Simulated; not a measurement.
# AlB2Sb3: what a guessed cell relaxes into, part 2 of 3

Where does this trial cell of AlB2Sb3 go when cell and atoms are let free?

DFT PBE, scalar-relativistic, plane waves, PAW.

### 3 Coarse relaxation

input.yaml reads:

```yaml
crystal:
  lattice:
    - [-1.92651356, 1.92651356, 8.17350481]
    - [1.92651356, -1.92651356, 8.17350481]
    - [1.92651356, 1.92651356, -8.17350481]
  atoms:
    - { symbol: Al, position: [0.75, 0.25, 0.5] }
    - { symbol: B, position: [0.41666667, 0.91666667, 0.5] }
    - { symbol: B, position: [0.08333333, 0.58333333, 0.5] }
    - { symbol: Sb, position: [0.83333333, 0.83333333, 0.0] }
    - { symbol: Sb, position: [0.5, 0.5, 0.0] }
    - { symbol: Sb, position: [0.16666667, 0.16666667, 0.0] }
basis:
  ecutwfc: 420
kpoints:
  mp_grid: { grid: [6, 6, 6] }
hamiltonian:
  xc: pbe
scf:
  occupations: { method: gaussian, width: 0.1 }
  lower_state_search: "off"
output:
  forces: true
  stress: true
  eigenvalues: true
relax:
  adjacent_minimum: "off"
  f_tol: 0.04
  max_steps: 70
  cell: { stress_tol: 0.4 }
```

On the command line:

```sh
$ dft run input.yaml --threads 1 --pin off --max-ram 2560MiB --backend cpu --events-out ev --progress --plain --runs-dir out
```

The log of the run:

```text
Warning: RAYON_NUM_THREADS=1 ignored (pool sized by the plan → 1); use --threads N
basis.fft_grid_basis auto: the FFT boxes are laid along the combinations [[1, 0, 1], [0, 1, 1], [0, 0, 1]] of the cell's own vectors, 3.853, 3.853 and 8.616 Å long. The dense box has 27×27×60 points. Along the cell's own vectors, as sized, it would have 60×60×60, 4.94 times as many. Of the 8 symmetry operations that the crystal satisfies within crystal.symmetry.tolerance (time reversal apart; of a slab, those that keep its plane) the dense box along the cell's own vectors carries 8, and the one as laid loses 6 of those. basis.fft_grid_basis: typed keeps the cell's own vectors: state it where this run's energies or levels are differenced outside the engine with another run's, or held beside a run that keeps those vectors.
Engine: dft, x86_64-unknown-linux-gnu
Pseudopotentials: kind: paw
Pseudopotential: Al, paw, valence charge 3, recommended cutoff 420 eV (normal), Al.paw
Pseudopotential: B, paw, valence charge 3, recommended cutoff 420 eV (normal), B.paw
Pseudopotential: Sb, paw, valence charge 15, recommended cutoff 420 eV (normal), Sb.paw
Functional definition: PBE
  parameter kappa = 0.804
  parameter beta = 0.06672455060314922
  exchange = pbe_x(kappa = kappa, mu = beta*pi^2/3)
  correlation = pbe_c(beta = beta)
Crystal: 6 atoms, lattice volume = 121.342 Å³
Basis set: ecut = 420 eV, 2343 PW (Γ), FFT grids on a1+a3, a2+a3, a3, exchange–correlation on 54×54×120 points (8 copies of the dense FFT grid, shifted against one another)
Bands: 33, of which v1, the nominal top of the filled ones, is band 27 counted from 1 (26 counted from 0)
Symmetry: 8 space group operations
Space group: I-4m2 (ITA 119), of the structure as read, at distance tolerance 5.0e-5 Å
k-points: 30 of 216 (time reversal used)
Non-local potential: Al, projectors of the file, l = 0: 2, l = 1: 2, l = 2: 1
Non-local potential: B, projectors of the file, l = 0: 2, l = 1: 2, l = 2: 1
Non-local potential: Sb, projectors of the file, l = 0: 2, l = 1: 2, l = 2: 2, l = 3: 2
PAW form: soft (Blöchl's): semilocal exchange-correlation on the pseudo side does not see the compensation charge
PAW one-centre angular grid: Al, 110 points (default); XC on 64 Gauss nodes
PAW one-centre angular grid: B, 110 points (default); XC on 64 Gauss nodes
PAW one-centre angular grid: Sb, 590 points (default); XC on 64 Gauss nodes
Initial density: superposition of atomic densities (neutral atoms: chi_scale 0, normalization atom), corrected by the library's trained network
Initial wavefunctions: pseudopotential atomic-orbital guess
Functional: x = pbe(κ = 0.804, μ = 0.2195149727645171), c = pbe(β = 0.06672455060314922)
SCF iter   1: F=—  HF=-20299.240520 eV  |F-HF|=—  |Δ(HF+E_count)|=         —  Δρ=2.32e-3  dr2=1.31e-2  ethr=1.77e-3  ⟨swp⟩=6.4  Hψ=4449  notcnv=0
preconditioner: auto → Resta (q_TF=auto, 2.384 Å⁻¹)  ε∞=4.9  [insulator: Δε(μ)=0.497 eV  Ē_g=8.407 eV  σ=0.100 eV  W_gap=1.00  n_scr=26 (ndim 8)  ℏωp=16.5 eV  f_vac=0.006  D(μ)=0.00/eV (n_scr^D=0)  ε∞_Penn≈4.9]
SCF iter   2: F=—  HF=-20299.236991 eV  |F-HF|=—  |Δ(HF+E_count)|=   3.53e-3  Δρ=1.19e-3  dr2=2.92e-3  ethr=2.43e-5  ⟨swp⟩=2.1  Hψ=1982  notcnv=0
SCF iter   3: F=—  HF=-20299.236862 eV  |F-HF|=—  |Δ(HF+E_count)|=   1.30e-4  Δρ=4.41e-4  dr2=3.78e-4  ethr=5.40e-6  ⟨swp⟩=2.7  Hψ=1567  notcnv=0
SCF iter   4: F=—  HF=-20299.236963 eV  |F-HF|=—  |Δ(HF+E_count)|=   1.01e-4  Δρ=1.80e-4  dr2=6.93e-5  ethr=6.99e-7  ⟨swp⟩=2.1  Hψ=1186  notcnv=0
SCF iter   5: F=—  HF=-20299.236990 eV  |F-HF|=—  |Δ(HF+E_count)|=   2.75e-5  Δρ=4.88e-5  dr2=4.76e-6  ethr=1.28e-7  ⟨swp⟩=2.0  Hψ=1311  notcnv=0
SCF iter   6: F=—  HF=-20299.236996 eV  |F-HF|=—  |Δ(HF+E_count)|=   5.80e-6  Δρ=1.28e-5  dr2=2.66e-7  ethr=8.82e-9  ⟨swp⟩=2.0  Hψ=1310  notcnv=0
SCF iter   7: F=-20299.236996 eV  HF=-20299.236996 eV  |F-HF|=9.17e-9  |Δ(HF+E_count)|=   1.03e-7  Δρ=4.21e-6  dr2=1.91e-8  ethr=1.85e-10  ⟨swp⟩=9.8  Hψ=4530  notcnv=0
SCF 1 converged in 7 iterations: F = -20299.236996 eV  dr2 = 1.91e-8
relax step   1: F+E_penalty+E_count = -20299.23699634 eV  Δ(F+E_penalty+E_count) = +0.000e0 eV  max|allowed force component| = 4.334e0 eV/Å  Δτ_max = 0.0000 Å  P = +10.893 GPa  Ω = 121.342 Å³  (7 SCF iters, dr2 threshold 1.00e-7 eV, accepted)
Crystal: 6 atoms, lattice volume = 126.686 Å³
Basis set: ecut = 420 eV, 2527 PW (Γ), FFT grids on a1+a3, a2+a3, a3, exchange–correlation on 54×54×120 points (8 copies of the dense FFT grid, shifted against one another)
Initial density: handed on by an earlier stage of this run
Initial wavefunctions: those handed on with the density
iter 1 solved again at ethr=2.29e-4 eV; its pass at ethr=3.10e-3 eV (dr2=1.24e-1 eV) is discarded
SCF iter   1: F=—  HF=-20300.559871 eV  |F-HF|=—  |Δ(HF+E_count)|=         —  Δρ=1.11e-2  dr2=1.28e-1  ethr=2.29e-4  ⟨swp⟩=1.0  Hψ=5521  notcnv=0
preconditioner: auto → Resta (q_TF=auto, 2.367 Å⁻¹)  ε∞=4.8  [insulator: Δε(μ)=0.292 eV  Ē_g=8.247 eV  σ=0.100 eV  W_gap=0.96  n_scr=26 (ndim 8)  ℏωp=16.2 eV  f_vac=0.008  D(μ)=0.02/eV (n_scr^D=0)  ε∞_Penn≈4.8]
SCF iter   2: F=—  HF=-20300.537958 eV  |F-HF|=—  |Δ(HF+E_count)|=   2.19e-2  Δρ=5.45e-3  dr2=2.43e-2  ethr=2.29e-4  ⟨swp⟩=2.2  Hψ=1325  notcnv=0
SCF iter   3: F=—  HF=-20300.537045 eV  |F-HF|=—  |Δ(HF+E_count)|=   9.13e-4  Δρ=1.35e-3  dr2=1.98e-3  ethr=4.50e-5  ⟨swp⟩=2.2  Hψ=1187  notcnv=0
SCF iter   4: F=—  HF=-20300.537621 eV  |F-HF|=—  |Δ(HF+E_count)|=   5.76e-4  Δρ=2.40e-4  dr2=1.36e-4  ethr=3.67e-6  ⟨swp⟩=2.1  Hψ=1261  notcnv=0
SCF iter   5: F=—  HF=-20300.537675 eV  |F-HF|=—  |Δ(HF+E_count)|=   5.37e-5  Δρ=9.04e-5  dr2=1.52e-5  ethr=2.52e-7  ⟨swp⟩=2.0  Hψ=1341  notcnv=0
SCF iter   6: F=—  HF=-20300.537685 eV  |F-HF|=—  |Δ(HF+E_count)|=   1.04e-5  Δρ=2.63e-5  dr2=1.19e-6  ethr=2.81e-8  ⟨swp⟩=2.0  Hψ=1653  notcnv=0
SCF iter   7: F=-20300.537686 eV  HF=-20300.537686 eV  |F-HF|=4.80e-8  |Δ(HF+E_count)|=   4.65e-7  Δρ=6.90e-6  dr2=6.41e-8  ethr=1.11e-9  ⟨swp⟩=7.1  Hψ=4312  notcnv=0
SCF 2 converged in 7 iterations: F = -20300.537686 eV  dr2 = 6.41e-8
relax step   2: F+E_penalty+E_count = -20300.53768568 eV  Δ(F+E_penalty+E_count) = -1.301e0 eV  max|allowed force component| = 9.806e-1 eV/Å  Δτ_max = 0.1949 Å  P = +3.789 GPa  Ω = 126.686 Å³  energy of the carried Pulay correction = -2.324e-3 eV  (7 SCF iters, dr2 threshold 6.00e-7 eV, accepted)
Crystal: 6 atoms, lattice volume = 130.116 Å³
Basis set: ecut = 420 eV, 2569 PW (Γ), FFT grids on a1+a3, a2+a3, a3, exchange–correlation on 54×54×120 points (8 copies of the dense FFT grid, shifted against one another)
iter 1 solved again at ethr=1.22e-4 eV; its pass at ethr=3.10e-3 eV (dr2=6.58e-2 eV) is discarded
SCF iter   1: F=—  HF=-20300.755622 eV  |F-HF|=—  |Δ(HF+E_count)|=         —  Δρ=6.75e-3  dr2=6.73e-2  ethr=1.22e-4  ⟨swp⟩=1.3  Hψ=6119  notcnv=0
preconditioner: auto → Resta (q_TF=auto, 2.356 Å⁻¹)  ε∞=4.9  [insulator: Δε(μ)=0.278 eV  Ē_g=8.100 eV  σ=0.100 eV  W_gap=0.95  n_scr=26 (ndim 8)  ℏωp=15.9 eV  f_vac=0.008  D(μ)=0.03/eV (n_scr^D=0)  ε∞_Penn≈4.9]
SCF iter   2: F=—  HF=-20300.746749 eV  |F-HF|=—  |Δ(HF+E_count)|=   8.87e-3  Δρ=3.40e-3  dr2=1.19e-2  ethr=1.22e-4  ⟨swp⟩=2.0  Hψ=1083  notcnv=0
SCF iter   3: F=—  HF=-20300.746867 eV  |F-HF|=—  |Δ(HF+E_count)|=   1.18e-4  Δρ=9.76e-4  dr2=1.11e-3  ethr=2.20e-5  ⟨swp⟩=2.0  Hψ=1179  notcnv=0
SCF iter   4: F=—  HF=-20300.747170 eV  |F-HF|=—  |Δ(HF+E_count)|=   3.03e-4  Δρ=1.82e-4  dr2=8.53e-5  ethr=2.05e-6  ⟨swp⟩=2.0  Hψ=1263  notcnv=0
SCF iter   5: F=—  HF=-20300.747187 eV  |F-HF|=—  |Δ(HF+E_count)|=   1.69e-5  Δρ=6.77e-5  dr2=9.39e-6  ethr=1.58e-7  ⟨swp⟩=2.0  Hψ=1320  notcnv=0
SCF iter   6: F=—  HF=-20300.747195 eV  |F-HF|=—  |Δ(HF+E_count)|=   7.82e-6  Δρ=1.97e-5  dr2=7.39e-7  ethr=1.74e-8  ⟨swp⟩=2.7  Hψ=1630  notcnv=0
SCF iter   7: F=-20300.747195 eV  HF=-20300.747195 eV  |F-HF|=3.27e-8  |Δ(HF+E_count)|=   4.92e-7  Δρ=5.73e-6  dr2=4.98e-8  ethr=1.11e-9  ⟨swp⟩=6.8  Hψ=4165  notcnv=0
SCF 3 converged in 7 iterations: F = -20300.747195 eV  dr2 = 4.98e-8
relax step   3: F+E_penalty+E_count = -20300.74719527 eV  Δ(F+E_penalty+E_count) = -2.095e-1 eV  max|allowed force component| = 7.402e-2 eV/Å  Δτ_max = 0.0896 Å  P = +0.813 GPa  Ω = 130.116 Å³  energy of the carried Pulay correction = -3.763e-3 eV  (7 SCF iters, dr2 threshold 6.00e-7 eV, accepted)
Crystal: 6 atoms, lattice volume = 131.468 Å³
Basis set: ecut = 420 eV, 2553 PW (Γ), FFT grids on a1+a3, a2+a3, a3, exchange–correlation on 54×54×120 points (8 copies of the dense FFT grid, shifted against one another)
iter 1 solved again at ethr=7.14e-6 eV; its pass at ethr=3.10e-3 eV (dr2=3.86e-3 eV) is discarded
SCF iter   1: F=—  HF=-20300.765851 eV  |F-HF|=—  |Δ(HF+E_count)|=         —  Δρ=1.43e-3  dr2=3.93e-3  ethr=7.14e-6  ⟨swp⟩=1.8  Hψ=5868  notcnv=0
preconditioner: auto → Resta (q_TF=auto, 2.352 Å⁻¹)  ε∞=4.9  [insulator: Δε(μ)=0.277 eV  Ē_g=8.049 eV  σ=0.100 eV  W_gap=0.95  n_scr=26 (ndim 8)  ℏωp=15.9 eV  f_vac=0.005  D(μ)=0.02/eV (n_scr^D=0)  ε∞_Penn≈4.9]
SCF iter   2: F=—  HF=-20300.765148 eV  |F-HF|=—  |Δ(HF+E_count)|=   7.03e-4  Δρ=6.67e-4  dr2=7.03e-4  ethr=7.14e-6  ⟨swp⟩=2.0  Hψ=1199  notcnv=0
SCF iter   3: F=—  HF=-20300.765124 eV  |F-HF|=—  |Δ(HF+E_count)|=   2.38e-5  Δρ=2.17e-4  dr2=7.01e-5  ethr=1.30e-6  ⟨swp⟩=2.0  Hψ=1247  notcnv=0
SCF iter   4: F=—  HF=-20300.765119 eV  |F-HF|=—  |Δ(HF+E_count)|=   5.25e-6  Δρ=4.34e-5  dr2=3.71e-6  ethr=1.30e-7  ⟨swp⟩=2.0  Hψ=1336  notcnv=0
SCF iter   5: F=-20300.765121 eV  HF=-20300.765121 eV  |F-HF|=2.76e-7  |Δ(HF+E_count)|=   2.55e-6  Δρ=1.32e-5  dr2=2.81e-7  ethr=1.11e-9  ⟨swp⟩=7.3  Hψ=4691  notcnv=0
SCF 4 converged in 5 iterations: F = -20300.765121 eV  dr2 = 2.81e-7
relax step   4: F+E_penalty+E_count = -20300.76512138 eV  Δ(F+E_penalty+E_count) = -1.793e-2 eV  max|allowed force component| = 5.226e-2 eV/Å  Δτ_max = 0.0083 Å  P = +0.093 GPa  Ω = 131.468 Å³  energy of the carried Pulay correction = -4.320e-3 eV  (5 SCF iters, dr2 threshold 6.00e-7 eV, accepted)
Crystal: 6 atoms, lattice volume = 131.644 Å³
iter 1 solved again at ethr=1.27e-7 eV; its pass at ethr=3.10e-3 eV (dr2=6.86e-5 eV) is discarded
SCF iter   1: F=—  HF=-20300.765319 eV  |F-HF|=—  |Δ(HF+E_count)|=         —  Δρ=2.65e-4  dr2=7.85e-5  ethr=1.27e-7  ⟨swp⟩=3.0  Hψ=5055  notcnv=0
preconditioner: auto → Resta (q_TF=auto, 2.352 Å⁻¹)  ε∞=4.9  [insulator: Δε(μ)=0.247 eV  Ē_g=8.042 eV  σ=0.100 eV  W_gap=0.92  n_scr=26 (ndim 8)  ℏωp=15.9 eV  f_vac=0.005  D(μ)=0.03/eV (n_scr^D=0)  ε∞_Penn≈4.9]
SCF iter   2: F=—  HF=-20300.765285 eV  |F-HF|=—  |Δ(HF+E_count)|=   3.43e-5  Δρ=1.32e-4  dr2=1.67e-5  ethr=1.27e-7  ⟨swp⟩=2.1  Hψ=1172  notcnv=0
SCF iter   3: F=—  HF=-20300.765284 eV  |F-HF|=—  |Δ(HF+E_count)|=   7.75e-7  Δρ=3.36e-5  dr2=1.49e-6  ethr=3.10e-8  ⟨swp⟩=2.0  Hψ=1133  notcnv=0
SCF iter   4: F=-20300.765284 eV  HF=-20300.765284 eV  |F-HF|=3.57e-8  |Δ(HF+E_count)|=   3.74e-7  Δρ=6.85e-6  dr2=1.22e-7  ethr=3.16e-10  ⟨swp⟩=5.2  Hψ=4604  notcnv=0
SCF 5 converged in 4 iterations: F = -20300.765284 eV  dr2 = 1.22e-7
relax step   5: F+E_penalty+E_count = -20300.76528448 eV  Δ(F+E_penalty+E_count) = -1.631e-4 eV  max|allowed force component| = 1.265e-2 eV/Å  Δτ_max = 0.0047 Å  P = -0.017 GPa  Ω = 131.644 Å³  energy of the carried Pulay correction = -4.392e-3 eV  (4 SCF iters, dr2 threshold 1.71e-7 eV, accepted)
Basis set: ecut = 420 eV, 2553 PW (Γ), FFT grids on a1+a3, a2+a3, a3, exchange–correlation on 54×54×128 points (8 copies of the dense FFT grid, shifted against one another)
Initial wavefunctions: pseudopotential atomic-orbital guess (no wavefunctions were taken with the density)
iter 1 solved again at ethr=6.44e-7 eV; its pass at ethr=3.10e-3 eV (dr2=3.48e-4 eV) is discarded
SCF iter   1: F=—  HF=-20300.770798 eV  |F-HF|=—  |Δ(HF+E_count)|=         —  Δρ=1.10e-4  dr2=2.00e-6  ethr=6.44e-7  ⟨swp⟩=2.9  Hψ=6663  notcnv=0
preconditioner: auto → Resta (q_TF=auto, 2.352 Å⁻¹)  ε∞=4.9  [insulator: Δε(μ)=0.247 eV  Ē_g=8.041 eV  σ=0.100 eV  W_gap=0.92  n_scr=26 (ndim 8)  ℏωp=15.9 eV  f_vac=0.005  D(μ)=0.03/eV (n_scr^D=0)  ε∞_Penn≈4.9]
SCF iter   2: F=—  HF=-20300.770769 eV  |F-HF|=—  |Δ(HF+E_count)|=   2.92e-5  Δρ=5.80e-5  dr2=5.22e-7  ethr=3.70e-9  ⟨swp⟩=2.8  Hψ=1979  notcnv=0
SCF iter   3: F=—  HF=-20300.770775 eV  |F-HF|=—  |Δ(HF+E_count)|=   6.30e-6  Δρ=6.85e-6  dr2=2.28e-8  ethr=9.68e-10  ⟨swp⟩=2.0  Hψ=1355  notcnv=0
SCF iter   4: F=-20300.770775 eV  HF=-20300.770775 eV  |F-HF|=2.09e-9  |Δ(HF+E_count)|=   7.50e-8  Δρ=1.22e-6  dr2=2.93e-9  ethr=7.11e-12  ⟨swp⟩=7.1  Hψ=4178  notcnv=0
SCF 6 converged in 4 iterations: F = -20300.770775 eV  dr2 = 2.93e-9
relax step   6: F+E_penalty+E_count = -20300.77077518 eV  Δ(F+E_penalty+E_count) = -5.491e-3 eV  max|allowed force component| = 1.223e-2 eV/Å  Δτ_max = 0.0000 Å  P = +0.011 GPa  Ω = 131.644 Å³  stress off target by 3.09e-2 GPa  SCF on the basis re-selected at this cell (its energy is not comparable with the rows above)  (4 SCF iters)
basis re-selected at this cell: Δ(F+E_penalty+E_count) = -5.491e-3 eV, ΔP = +0.027 GPa vs the last step (what re-selecting the basis moved, of the pressure what is left beyond the Pulay correction that the steps carried, after the strain that the cell walked since its last selection, with what the two solves' SCF thresholds leave and, on support functions, any second-order correction that the steps lacked; it is no measure of the basis error at this ecutwfc). The dense FFT grid was sized anew with the basis: this SCF ran on 27×27×64 points, the steps before it on 27×27×60, so part of this shift can come from that change (see relax.cell in the input reference). This SCF's stress stands 3.09e-2 GPa from its target on what of the cell is left free (relax.cell.stress_tol is 4.00e-1 GPa) and its largest allowed force component is 1.22e-2 eV/Å (relax.f_tol is 4.00e-2 eV/Å): within both
SCF converged after 4 iterations
Free energy (F): -20300.770775 eV
Harris-Foulkes:  -20300.770775 eV  (|F-HF|=2.09e-9)
Internal energy: -20300.770610 eV  (E = F + TS)
E sigma→0 (E₀):  -20300.770693 eV
Entropy (-TS):   -0.000165 eV (-0.027 meV/atom)
Fermi energy:    9.105908 eV
--- Per-component energies (eV) ---
  E_band       = -530.593201
  E_kinetic    = 734.351495
  E_local      = -5410.710301  (includes V_loc(G=0)·N_el)
  E_nonlocal   = 1127.164704
  E_hartree    = 2456.987591
  E_xc         = -515.741475
  E_vxc        = -389.667899  (∫ρ·V_xc dr)
  E_paw        = -14358.164342  (= ΣΔE_a)
  E_vpaw       = -1505.707632  (= ΣTr[D̂ρ^β])
  E_aug_tail   = -0.000011  (compensation charges beyond the density's cutoff)
  E_ewald      = -4334.658272
  E_smearing   = -0.000165  (= −TS)
  E_closure    = -0.000000  (closes the sum)
  Σ components = -20300.770775   (vs F -20300.770775, Δ=0.00e0)
--- Forces (eV/Å), atoms counted from 1 ---
  atom   1  Al     0.00000000     0.00000000     0.00000000
  atom   2  B      0.00000000     0.00000000     0.00187431
  atom   3  B      0.00000000    -0.00000000    -0.00187431
  atom   4  Sb    -0.00000000     0.00000000    -0.01223278
  atom   5  Sb    -0.00000000    -0.00000000     0.00000000
  atom   6  Sb    -0.00000000     0.00000000     0.01223278
  max |Σ_I F_I| component: 3.12e-17 eV/Å
--- Stress (GPa, compression-positive) ---
        0.000538       0.000000       0.000000
        0.000000       0.000538       0.000000
        0.000000       0.000000       0.030914
  P = ⅓ Tr σ = 0.0107 GPa (0.107 kbar)
--- Band table (eV; the first three rows and the last of 30) ---
  k-point 0: bands = ["-20.5642", "-20.5642", "-20.5602", "-20.5551", "-20.5181", "-20.2110", "-20.2102", "-20.2097", "-20.2097", "-20.1894", "-20.1894", "-20.1749", "-20.1745", "-20.1606", "-20.1601", "-4.0086", "-2.3898", "-1.6255", "3.1078", "3.5800", "5.3594", "5.3594", "6.4601", "6.4601", "8.4257", "8.9715", "8.9715", "9.2186", "9.3825", "10.1196", "10.5260", "11.3056", "11.3056"]
  k-point 1: bands = ["-20.5653", "-20.5651", "-20.5579", "-20.5484", "-20.5201", "-20.2112", "-20.2107", "-20.2059", "-20.2054", "-20.1910", "-20.1901", "-20.1712", "-20.1708", "-20.1624", "-20.1619", "-3.5457", "-2.0246", "-1.3526", "2.5660", "2.9663", "4.7111", "4.8403", "5.9493", "5.9495", "6.8664", "7.3290", "7.7154", "10.3490", "10.9362", "11.1686", "11.5968", "12.0069", "12.1404"]
  k-point 2: bands = ["-20.5673", "-20.5671", "-20.5537", "-20.5350", "-20.5242", "-20.2135", "-20.2117", "-20.1974", "-20.1970", "-20.1940", "-20.1910", "-20.1662", "-20.1660", "-20.1631", "-20.1629", "-2.2231", "-1.1279", "-0.8704", "1.5117", "2.1879", "3.5852", "4.0153", "4.2576", "5.7933", "5.9839", "6.3684", "6.4257", "9.5008", "10.1212", "10.1275", "11.0509", "13.6604", "13.6844"]
  k-point 29: bands = ["-20.5642", "-20.5642", "-20.5602", "-20.5551", "-20.5181", "-20.2110", "-20.2102", "-20.2097", "-20.2097", "-20.1894", "-20.1894", "-20.1747", "-20.1746", "-20.1607", "-20.1600", "-3.8659", "-2.9985", "-0.6962", "1.4760", "5.2609", "5.2609", "6.0005", "6.4325", "6.8284", "6.8284", "8.3260", "8.3260", "9.3555", "9.4937", "10.2124", "10.4584", "11.9450", "12.4057"]
--- Relaxed structure (5 steps of the walk, 5 accepted, 1 SCFs on fresh bases) ---
  F+E_penalty+E_count = -20300.77077518 eV   max|allowed force component| = 1.223e-2 eV/Å   (the final SCF, on the basis selected at the relaxed cell)
  cell:  # Å, volume = 131.6440 Å³
    - [-1.9612445658874702, 1.9612445658874702, 8.556133363713071]
    - [1.9612445658874702, -1.9612445658874702, 8.556133363713071]
    - [1.9612445658874702, 1.9612445658874702, -8.556133363713071]
  atoms:
    - { symbol: Al, position: [0.75, 0.25, 0.5] }
    - { symbol: B, position: [0.4258134314270098, 0.9258134314270098, 0.5] }
    - { symbol: B, position: [0.07418656857299012, 0.5741865685729901, 0.5] }
    - { symbol: Sb, position: [0.8509854832913504, 0.8509854832913504, -6.28089683739462e-33] }
    - { symbol: Sb, position: [0.5, 0.5, -4.3083499393245725e-33] }
    - { symbol: Sb, position: [0.14901451670864965, 0.14901451670864965, -1.3259528067277963e-33] }
```

Run time: 2.3 min. Hardware: 1 thread of Intel Xeon at 2.50GHz (Skylake/Cascade Lake), shared host; peak memory 0.43 GiB.

Step by step:

| step | energy from step 1 (eV/cell) | largest force component (eV/Å) | pressure (GPa) | volume (Å³) |
| --- | --- | --- | --- | --- |
| 1 | 0.0000 | 4.3344 | 10.89 | 121.34 |
| 2 | -1.3007 | 0.9806 | 3.79 | 126.69 |
| 3 | -1.5102 | 0.0740 | 0.81 | 130.12 |
| 4 | -1.5281 | 0.0523 | 0.09 | 131.47 |
| 5 | -1.5283 | 0.0126 | -0.02 | 131.64 |
| 6 | -1.5338 | 0.0122 | 0.01 | 131.64 |

Step 1 is the start. Step 6 repeats the geometry before it on a plane-wave basis chosen anew for that cell, so its energy need not be comparable with the rows above.

Lengths and angles in the start's conventional setting:

|  | before | after | change |
| --- | --- | --- | --- |
| a (Å) | 3.853 | 3.922 | +1.8 % |
| b (Å) | 3.853 | 3.922 | +1.8 % |
| c (Å) | 16.347 | 17.112 | +4.7 % |
| volume (Å³/atom) | 20.22 | 21.94 | +8.5 % |
| shortest distance (Å) | 2.359 | 2.336 | -1.0 % |
| space group (0.01 Å) | I-4m2 | I-4m2 | same |

The run keeps the 8 symmetry operations of the start, so it could not have lowered the symmetry.

(Continued in part 3 of 3.)
